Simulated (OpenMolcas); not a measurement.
# AsH2 (SMILES [AsH2]): a chain of runs, part 2 of 3

OpenMolcas 26.06.

## Step 5: An energy scan at SC-NEVPT2(3,3)/ANO-RCC-VDZP (DKH2, pt2 variant SC-NEVPT2) (run 4)

step4.input reads:

```
>>> COPY $CurrDir/step2.RasOrb $Project.RasOrb
>>> ForEach K in (1, 2, 3, 4, 5, 6, 7, 8, 9)
&GATEWAY
Coord = $CurrDir/point$K.xyz
Basis = ANO-RCC-VDZP
Group = NoSym
&SEWARD
&RASSCF
FileOrb = $Project.RasOrb
Spin = 2
Nactel = 3 0 0
Inactive = 16
Ras2 = 3
OrbListing = Nothing
OrbAppear = Compact
&CASPT2
SC-NEVPT2
Frozen = 9
>>> EndDo
```

The run is started by

```bash
$ export MOLCAS_MEM=1860
$ pymolcas step4.input > step4.log
```

Log:

```text
--- Start Module: gateway ---

                                              &GATEWAY

                       available to each process: 1.9 GB of memory, 1 thread

++    Symmetry information:
      ---------------------

                    Character Table for C1

                             E
                    a        1  x, y, xy, Rz, z, xz, Ry, yz, Rx, I
--

++    Basis set information:
      ----------------------

      Basis set label: AS.ANO-RCC...5S4P2D.

      Electronic valence basis set:
      ------------------
      Associated Effective Charge  33.000000 au
      Associated Actual Charge     33.000000 au
      Nuclear Model: Point charge

      Shell  nPrim  nBasis  Cartesian Spherical Contaminant
         s      20       5        X
         p      17       4        X
         d      11       2                 X

      Basis set label: H.ANO-RCC...2S1P.

      Electronic valence basis set:
      ------------------
      Associated Effective Charge   1.000000 au
      Associated Actual Charge      1.000000 au
      Nuclear Model: Point charge

      Shell  nPrim  nBasis  Cartesian Spherical Contaminant
         s       8       2        X
         p       4       1        X
--

++    Molecular structure info:
      -------------------------

                    ************************************************
                    **** Cartesian Coordinates / bohr, angstrom ****
                    ************************************************

     Center  Label                x              y              z                     x              y              z
        1      AS1             -0.846930       0.707081      -0.380854             -0.448176       0.374171      -0.201539
        2      H2               1.285789       1.503712       0.867592              0.680410       0.795730       0.459110
        3      H3               0.034098      -2.034137      -0.209890              0.018044      -1.076419      -0.111069

                    ***************************************
                    *    InterNuclear Distances / bohr    *
                    ***************************************

               1 AS1           2 H2            3 H3
    1 AS1      0.000000
    2 H2       2.596483        0.000000
    3 H3       2.884391        3.904366        0.000000

                    *******************************************
                    *    InterNuclear Distances / angstrom    *
                    *******************************************

               1 AS1           2 H2            3 H3
    1 AS1      0.000000
    2 H2       1.374000        0.000000
    3 H3       1.526354        2.066101        0.000000

                    **************************************
                    *    Valence Bond Angles / degree    *
                    **************************************
                          Atom centers                 Phi
                      2 H2       1 AS1      3 H3        90.70
--

            Nuclear Potential Energy             24.40650977 au

--- Stop Module: gateway /rc=_RC_ALL_IS_WELL_ ---

--- Start Module: seward ---

                                              &SEWARD

                       available to each process: 1.9 GB of memory, 1 thread

               SEWARD will generate:
                  Multipole Moment integrals up to order  2
                  Kinetic Energy integrals
                  Nuclear Attraction integrals (point charge)
                  One-Electron Hamiltonian integrals
                  Velocity integrals
                  Relativistic Douglas-Kroll-Hess integrals:
                    - Parametrization         : EXP
                    - DKH order of Hamiltonian: 2
                    - DKH order of Properties : 0
                         - multipole moment operators
                         - electric potential operators
                         - contact operators
                  Orbital angular momentum around ( -0.8075   0.6816  -0.3623 )
                  Velocity quadrupole around ( -0.8075   0.6816  -0.3623 )
                  Atomic mean-field integrals
                  Two-Electron Repulsion integrals

                   Integrals are discarded if absolute value <: 1.00E-14
                   Integral cutoff threshold is set to       <: 1.00E-16

            Nuclear Potential Energy             24.40650977 au

      Basis set specifications :
      Symmetry species         a
      Basis functions           37

--- Stop Module: seward /rc=_RC_ALL_IS_WELL_ ---
--- Module seward spent 1 second ---

--- Start Module: rasscf ---

                                              &RASSCF

                       available to each process: 1.9 GB of memory, 1 thread

      Header of the ONEINT file:
      --------------------------

      OrdInt status: non-squared

      Cartesian coordinates in angstrom:
      -----------------------------------------------------
      No.  Label        X            Y            Z
      -----------------------------------------------------
       1   AS1       -0.44817600   0.37417100  -0.20153900
       2   H2         0.68041000   0.79573000   0.45911000
       3   H3         0.01804400  -1.07641900  -0.11106900
      -----------------------------------------------------
      Nuclear repulsion energy =   24.40650977

++    Wave function specifications:
      -----------------------------

[... 63 lines left out ...]
                                         RASSCF iterations: Energy and convergence statistics
[... 23 lines left out ...]
      conf/sym  111     Coeff  Weight
[... 24 lines left out ...]
      Final state energy(ies):
[... 106 lines left out ...]
      Spin density orbitals for root   1 are written to the SPDORB.1 file
[... 92 lines left out ...]
      Reference energy:       -2260.0872473754
[... 16 lines left out ...]
      Total energy:           -2260.1921359164
[... 244 lines left out ...]
      Convergence after 12 iterations
[... 16 lines left out ...]
      Natural orbitals and occupation numbers for root  1
[... 23 lines left out ...]
::    RASSCF root number  1 Total energy:  -2260.09936351
[... 114 lines left out ...]
 ###    WARNING: User changed nr of frozen orbitals.                         ###
[... 84 lines left out ...]
      Total energy:           -2260.2044111757
[... 15 lines left out ...]
      Reference weight:           0.95431
[... 244 lines left out ...]
      Note: transformation to natural orbitals
[... 12 lines left out ...]
      *                                                    Final results                                                     *
[... 20 lines left out ...]
      Von Neumann Entropy (Root   1) =  0.65094
[... 159 lines left out ...]
      Imaginary shift                            0.00
[... 40 lines left out ...]
      Reference weight:           0.95276
[... 27 lines left out ...]
::    SC-NEVPT2 Root  1     Total energy:  -2260.19992787
[... 233 lines left out ...]
      printout of CI-coefficients larger than  0.05 for root  1
[... 13 lines left out ...]
++    Final optimization conditions:
[... 46 lines left out ...]
      Dipole Moment (debye):
[... 148 lines left out ...]
 Compute H0 matrices for state    1
[... 29 lines left out ...]
  FINAL SC-NEVPT2 RESULT:
[... 164 lines left out ...]
      Nuclear repulsion energy =   19.52764690
[... 90 lines left out ...]
      energy=   -2260.049564
[... 17 lines left out ...]
      RASSCF energy for state  1                  -2260.04956425
[... 115 lines left out ...]
      Natural orbitals for root   1 are written to the RASORB.1 file
[... 91 lines left out ...]
  FINAL PC-NEVPT2 RESULT:
[... 15 lines left out ...]
      Reference energy:       -2260.0495642493
[... 230 lines left out ...]
                                         RASSCF iterations: Energy and convergence statistics
[... 23 lines left out ...]
      conf/sym  111     Coeff  Weight
[... 26 lines left out ...]
      Final state energy(ies):
[... 106 lines left out ...]
      Spin density orbitals for root   1 are written to the SPDORB.1 file
[... 92 lines left out ...]
      Reference energy:       -2260.0237950719
[... 16 lines left out ...]
      Total energy:           -2260.1236102018
[... 238 lines left out ...]
      Convergence after 12 iterations
[... 18 lines left out ...]
      Natural orbitals and occupation numbers for root  1
[... 23 lines left out ...]
::    RASSCF root number  1 Total energy:  -2260.00967830
[... 114 lines left out ...]
 ###    WARNING: User changed nr of frozen orbitals.                         ###
[... 84 lines left out ...]
      Total energy:           -2260.1075913998
[... 15 lines left out ...]
      Reference weight:           0.95178
[... 244 lines left out ...]
      Note: transformation to natural orbitals
[... 14 lines left out ...]
      *                                                    Final results                                                     *
[... 20 lines left out ...]
      Von Neumann Entropy (Root   1) =  1.48070
[... 159 lines left out ...]
      Imaginary shift                            0.00
[... 40 lines left out ...]
      Reference weight:           0.95212
[... 27 lines left out ...]
::    SC-NEVPT2 Root  1     Total energy:  -2260.10165218
[... 233 lines left out ...]
      printout of CI-coefficients larger than  0.05 for root  1
[... 14 lines left out ...]
++    Final optimization conditions:
[... 46 lines left out ...]
      Dipole Moment (debye):
[... 11 lines left out ...]
      Mulliken spin population analysis for root number:  1
      ---------------------------------------------------

++    Molecular charges:
      ------------------

      Mulliken spin population per centre
      ---------------------------

                AS1     H2      H3
      Total    1.3267 -0.3349  0.0082

      Total electronic spin=    1.000000
--

      LoProp population analysis for root number:  1
      -----------------------------------------------

++    LoProp analysis:
      ----------------

++    Static properties:
      ------------------

      LoProp Charges per center

                   AS1      H2       H3
      Nuclear     33.0000   1.0000   1.0000
      Electronic -32.9743  -0.9997  -1.0260

      Total        0.0257   0.0003  -0.0260
--

      Natural Bond Order analysis for root number:  1

++    Natural Bond Order analysis
      ---------------------------
      Based on LoProp computed density
      -------------------------------------------------------------------------------------
      Atom A       Atom B       Bond Order
      -------------------------------------------------------------------------------------
      NBO located      0.998 non-bonded electrons on atom AS1
      NBO located      0.999 non-bonded electrons on atom AS1
      NBO located      1.000 non-bonded electrons on atom AS1
      NBO located      1.000 non-bonded electrons on atom AS1
      NBO located      1.000 non-bonded electrons on atom AS1
      NBO located      1.000 non-bonded electrons on atom AS1
      NBO located      1.000 non-bonded electrons on atom AS1
      NBO located      1.000 non-bonded electrons on atom AS1
      NBO located      1.000 non-bonded electrons on atom AS1
      NBO located      1.000 non-bonded electrons on atom AS1
      NBO located      1.000 non-bonded electrons on atom AS1
      NBO located      1.000 non-bonded electrons on atom AS1
      NBO located      1.000 non-bonded electrons on atom AS1
      NBO located      1.000 non-bonded electrons on atom AS1
      The remaining    3.820 electrons are to be considered as diffuse
--

--

      Average orbitals are written to the RASORB file
      Natural orbitals for root   1 are written to the RASORB.1 file
      Spin density orbitals for root   1 are written to the SPDORB.1 file

--- Stop Module: rasscf /rc=_RC_ALL_IS_WELL_ ---

--- Start Module: caspt2 ---

                                              &CASPT2

                       available to each process: 1.9 GB of memory, 1 thread

 ###############################################################################
 ###    WARNING: User changed nr of frozen orbitals.                         ###
 ###############################################################################

++    Wave function specifications:
      -----------------------------

      Number of closed shell electrons          14
      Number of electrons in active shells       3
      Max number of holes in RAS1 space          0
      Max number of electrons in RAS3 space      0
      Number of inactive orbitals                7
      Number of active orbitals                  3
      Number of secondary orbitals              18
      Spin quantum number                      0.5
      State symmetry                             1
      Number of CSFs                             8
      Number of CASSCF root(s) available         1
      NEVPT2 state passed to geometry opt.       1
      A file JOBMIX will be created
      This is a CASSCF or RASSCF reference function
--

++    Orbital specifications:
      -----------------------

      Symmetry species                           1
                                                 a
      Frozen orbitals                            9
      Inactive orbitals                          7
      Active orbitals                            3
      Secondary orbitals                        18
      Deleted orbitals                           0
      Number of basis functions                 37
--

++    NEVPT2 specifications:
      ----------------------

      Type of calculation                        SS-NEVPT2
      Internal contraction for energies          partially and strongly contracted
                                                 (PC-NEVPT2 and SC-NEVPT2)
      Denominator threshold for SC-NEVPT2        1.00E-09
      Fock operator                              state-specific
      0th-order Hamiltonian                      DYALL
      IPEA shift                                 0.00
      Real shift                                 0.00
      Imaginary shift                            0.00
      The input orbitals will be transformed to quasi-canonical
--

--------------------------------------------------------------------------------
 Estimated memory requirements:
  POLY3 :                   250248
  RHS:                      258756
  SIGMA :                   264364
  PRPCTL:                        0
 Available workspace:    232490316

++ NEVPT2 computation for group   1

********************************************************************************
 Multi-State initialization phase begins for group   1
--------------------------------------------------------------------------------
********************************************************************************
 Compute H0 matrices for state    1
--------------------------------------------------------------------------------
--------------------------------------------------------------------------------
 H0 matrices have been computed.

********************************************************************************
  NEVPT2 EQUATION SOLUTION
--------------------------------------------------------------------------------

  Total nr of NEVPT2 parameters:
   Before reduction:       22110
   After  reduction:       20811

 Variance of |WF0>:       0.2344246861
-----------------------------------------------------------------------------------------------------------------------------

  FINAL PC-NEVPT2 RESULT:

      Reference energy:       -2260.0038634571
      E2 (Non-variational):      -0.0963038054
      E2 (Variational):          -0.0963038054
      Total energy:           -2260.1001672625
      Residual norm:              0.0000000000
      Reference weight:           0.95227

      Contributions to the PC-NEVPT2 correlation energy
      Active & Virtual Only:         -0.0034111229
      One Inactive Excited:          -0.0401839944
      Two Inactive Excited:          -0.0527086880

  FINAL SC-NEVPT2 RESULT:

      Reference energy:       -2260.0038634571
      E2 (Non-variational):      -0.0963010955
      E2 (Variational):          -0.0963010955
      Total energy:           -2260.1001645526
      Residual norm:              0.0000000000
      Reference weight:           0.95227

      Contributions to the SC-NEVPT2 correlation energy
      Active & Virtual only:         -0.0034110667
      One Inactive Excited:          -0.0401813434
      Two Inactive Excited:          -0.0527086853

   (Skip denominator check etc. with SC-NEVPT2 wavefunction)

   (Skipping property calculation,
    use PROP keyword to activate)
--

  Total SC-NEVPT2 energies:
::    SC-NEVPT2 Root  1     Total energy:  -2260.10016455

  A NEW JOBIPH FILE NAMED 'JOBMIX' IS PREPARED.
********************************************************************************
--- Stop Module: caspt2 /rc=_RC_ALL_IS_WELL_ ---

>>> END FOREACH

.##################.
.# Happy landing! #.
.##################.

    Timing: Wall=22.71 User=18.78 System=3.84
```

Run time: 23 s. Hardware: 1 thread of Arm Neoverse V2, shared host; peak memory 0.41 GiB.

The scan, from its lowest point:

```csv
H2–As1 (Å),energy (kJ/mol)
1.374,31.3
1.526,0.0
1.679,10.9
1.908,60.8
2.213,138.2
2.595,211.2
3.053,253.4
3.663,268.9
4.579,272.8
```

(Continued in part 3 of 3.)
